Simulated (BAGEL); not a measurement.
**CH3BF2S (SMILES BSC(F)F) at HF/3-21G (density fitting with qzvpp-jkfit)**

What is the vertical ionisation energy of CH3BF2S at HF/3-21G (density fitting with qzvpp-jkfit)? 

The calculation is run with BAGEL 1.2.2.

## Step 1: The structure to begin with

CH3BF2S has 8 atoms, charge 0, and is taken as a singlet. SMILES: `BSC(F)F`. The coordinates come from a GFN2-xTB relaxation. This is one conformer, not always the lowest.

Bond lengths: B1–S2 1.749 Å, S2–C3 1.846 Å, C3–F4 1.338 Å, C3–F5 1.344 Å, B1–H6 1.166 Å, B1–H7 1.164 Å, C3–H8 1.099 Å. Angles: B1–S2–C3 101.3°, S2–C3–F4 110.0°, S2–C3–F5 110.7°, F4–C3–F5 107.1°, S2–B1–H6 120.1°, S2–B1–H7 116.4°, S2–C3–H8 111.1°, F4–C3–H8 109.0°, F5–C3–H8 108.8°, H6–B1–H7 123.5°.

## Step 2: The energy at HF/3-21G (density fitting with qzvpp-jkfit)

Contents of job.json:

```json
{ "bagel" : [

{
  "title" : "molecule",
  "basis" : "3-21g",
  "df_basis" : "qzvpp-jkfit",
  "angstrom" : true,
  "geometry" : [
    { "atom" : "B", "xyz" : [      -0.480510,       1.504240,      -0.202940 ] },
    { "atom" : "S", "xyz" : [       0.695110,       0.627570,       0.749790 ] },
    { "atom" : "C", "xyz" : [       0.365350,      -1.110430,       0.221870 ] },
    { "atom" : "F", "xyz" : [       1.128650,      -1.955040,       0.925480 ] },
    { "atom" : "F", "xyz" : [       0.677820,      -1.280120,      -1.074240 ] },
    { "atom" : "H", "xyz" : [      -1.215410,       0.927050,      -0.899610 ] },
    { "atom" : "H", "xyz" : [      -0.479540,       2.662310,      -0.089520 ] },
    { "atom" : "H", "xyz" : [      -0.691480,      -1.375590,       0.369160 ] }
  ]
},

{
  "title" : "hf"
},

{
  "title" : "print",
  "file" : "orbitals.molden",
  "orbitals" : true
}

]}
```

Command:

```console
BAGEL_NUM_THREADS=1 BAGEL job.json > job.out
```

What it wrote:

```text
* using 1 threads per process

  ===============================================================
  ===============================================================

  *** Geometry ***

  { "atom" : "B", "xyz" : [     -0.908032,      2.842602,     -0.383501 ] },
  { "atom" : "S", "xyz" : [      1.313568,      1.185935,      1.416898 ] },
  { "atom" : "C", "xyz" : [      0.690411,     -2.098409,      0.419274 ] },
  { "atom" : "F", "xyz" : [      2.132839,     -3.694490,      1.748904 ] },
  { "atom" : "F", "xyz" : [      1.280894,     -2.419076,     -2.030019 ] },
  { "atom" : "H", "xyz" : [     -2.296792,      1.751871,     -1.700017 ] },
  { "atom" : "H", "xyz" : [     -0.906199,      5.031037,     -0.169168 ] },
  { "atom" : "H", "xyz" : [     -1.306708,     -2.599488,      0.697611 ] },

  Number of auxiliary basis functions:      486

  Since a DF basis is specified, we compute 2- and 3-index integrals:
    o Being stored without compression. Storage requirement is 0.012 GB

  Number of basis functions:       55
  Number of electrons      :       48

    * METHOD: MOLECULE                             0.17

  *** RHF ***

  === Nuclear Repulsion ===
   222.0574744093

      * DIIS with orbital gradients will be used.

  === RHF iteration (3-21g) ===
      0       -657.12871203          0.02476610           0.05
      1       -657.24414191          0.01463318           0.05
      2       -657.28563064          0.00151488           0.05
      3       -657.28692279          0.00025545           0.05
      4       -657.28696916          0.00009963           0.05
      5       -657.28697581          0.00002300           0.04
      6       -657.28697626          0.00000574           0.04
      7       -657.28697629          0.00000192           0.05
      8       -657.28697629          0.00000073           0.05
      9       -657.28697630          0.00000025           0.04
     10       -657.28697630          0.00000008           0.04
     11       -657.28697630          0.00000003           0.04
     12       -657.28697630          0.00000001           0.04
    * SCF iteration converged.

    * Permanent dipole moment:
           (    0.965446,    -0.301684,     0.025771) a.u.

    * METHOD: HF                                   0.73

    * METHOD: PRINT                                0.01

  ===============================================================
```

Wall time 1.1 s (1 thread of Arm Neoverse V2, shared host).

## Step 3: The doublet cation at the same level

Contents of input.json:

```json
{ "bagel": [

{
  "title": "molecule",
  "basis": "3-21g",
  "df_basis": "qzvpp-jkfit",
  "angstrom": true,
  "geometry": [
    { "atom": "B", "xyz": [      -0.480510,       1.504240,      -0.202940 ] },
    { "atom": "S", "xyz": [       0.695110,       0.627570,       0.749790 ] },
    { "atom": "C", "xyz": [       0.365350,      -1.110430,       0.221870 ] },
    { "atom": "F", "xyz": [       1.128650,      -1.955040,       0.925480 ] },
    { "atom": "F", "xyz": [       0.677820,      -1.280120,      -1.074240 ] },
    { "atom": "H", "xyz": [      -1.215410,       0.927050,      -0.899610 ] },
    { "atom": "H", "xyz": [      -0.479540,       2.662310,      -0.089520 ] },
    { "atom": "H", "xyz": [      -0.691480,      -1.375590,       0.369160 ] }
  ]
},

{ "title": "uhf", "charge": 1, "nopen": 1 },

{ "title": "print", "file": "orbitals.molden", "orbitals": true }

]}
```

Command:

```console
BAGEL_NUM_THREADS=1 BAGEL input.json > input.out
```

What it wrote:

```text
* using 1 threads per process

  ===============================================================
  ===============================================================

  *** Geometry ***

  { "atom" : "B", "xyz" : [     -0.908032,      2.842602,     -0.383501 ] },
  { "atom" : "S", "xyz" : [      1.313568,      1.185935,      1.416898 ] },
  { "atom" : "C", "xyz" : [      0.690411,     -2.098409,      0.419274 ] },
  { "atom" : "F", "xyz" : [      2.132839,     -3.694490,      1.748904 ] },
  { "atom" : "F", "xyz" : [      1.280894,     -2.419076,     -2.030019 ] },
  { "atom" : "H", "xyz" : [     -2.296792,      1.751871,     -1.700017 ] },
  { "atom" : "H", "xyz" : [     -0.906199,      5.031037,     -0.169168 ] },
  { "atom" : "H", "xyz" : [     -1.306708,     -2.599488,      0.697611 ] },

  Number of auxiliary basis functions:      486

  Since a DF basis is specified, we compute 2- and 3-index integrals:
    o Being stored without compression. Storage requirement is 0.012 GB

  Number of basis functions:       55
  Number of electrons      :       48

    * METHOD: MOLECULE                             0.17

  *** Open-shell HF ***

  === Nuclear Repulsion ===
   222.0574744093

      * DIIS with orbital gradients will be used.

  === UHF iteration (3-21g) ===
      0       -656.66083868          0.05467016           0.09
      1       -656.81883156          0.03495703           0.09
      2       -656.86526057          0.02169478           0.08
      3       -656.88962227          0.00261470           0.09
      4       -656.89397576          0.00163023           0.09
      5       -656.89640670          0.00131003           0.09
      6       -656.89897368          0.00113940           0.08
      7       -656.90147323          0.00095627           0.08
      8       -656.90411993          0.00071565           0.08
      9       -656.90531168          0.00053748           0.09
     10       -656.90602293          0.00035895           0.09
     11       -656.90634689          0.00019272           0.08
     12       -656.90637889          0.00008635           0.13
     13       -656.90638778          0.00004212           0.09
     14       -656.90639015          0.00002391           0.09
     15       -656.90639078          0.00001764           0.09
     16       -656.90639107          0.00001355           0.09
     17       -656.90639152          0.00000857           0.09
     18       -656.90639175          0.00000421           0.09
     19       -656.90639180          0.00000176           0.09
     20       -656.90639180          0.00000075           0.08
     21       -656.90639181          0.00000036           0.09
     22       -656.90639181          0.00000023           0.09
     23       -656.90639181          0.00000013           0.09
     24       -656.90639181          0.00000008           0.09
     25       -656.90639181          0.00000006           0.09
     26       -656.90639181          0.00000005           0.09
     27       -656.90639181          0.00000004           0.09
     28       -656.90639181          0.00000003           0.09
     29       -656.90639181          0.00000001           0.08
     30       -656.90639181          0.00000001           0.09
    * SCF iteration converged.

    * S^2 (UHF) is 0.7558

    * Permanent dipole moment:
           (    1.298465,    -1.902201,    -0.274409) a.u.

    * METHOD: UHF                                  2.86

    * METHOD: PRINT                                0.01

  ===============================================================
```

It took 3.3 s on 1 thread of Arm Neoverse V2, shared host.

## Step 4: What came out

Level: HF/3-21G (density fitting with qzvpp-jkfit).

| quantity | value |
| --- | --- |
| singlet CH3BF2S: total energy | -657.28698 Eh |
| singlet CH3BF2S: dipole moment | 2.57 D |
| singlet CH3BF2S: HOMO energy | -11.63 eV |
| singlet CH3BF2S: LUMO energy | 1.97 eV |
| singlet CH3BF2S: HOMO–LUMO gap | 13.60 eV |
| doublet cation: total energy | -656.90639 Eh |
| doublet cation: ⟨S²⟩ | 0.756 |
| vertical ionisation energy (to the doublet cation) | 10.356 eV |

What this shows: Removing an electron at fixed nuclei costs 10.36 eV (999 kJ/mol). −ε(HOMO) before ionisation, 11.63 eV, is 1.27 eV above this ionisation energy.
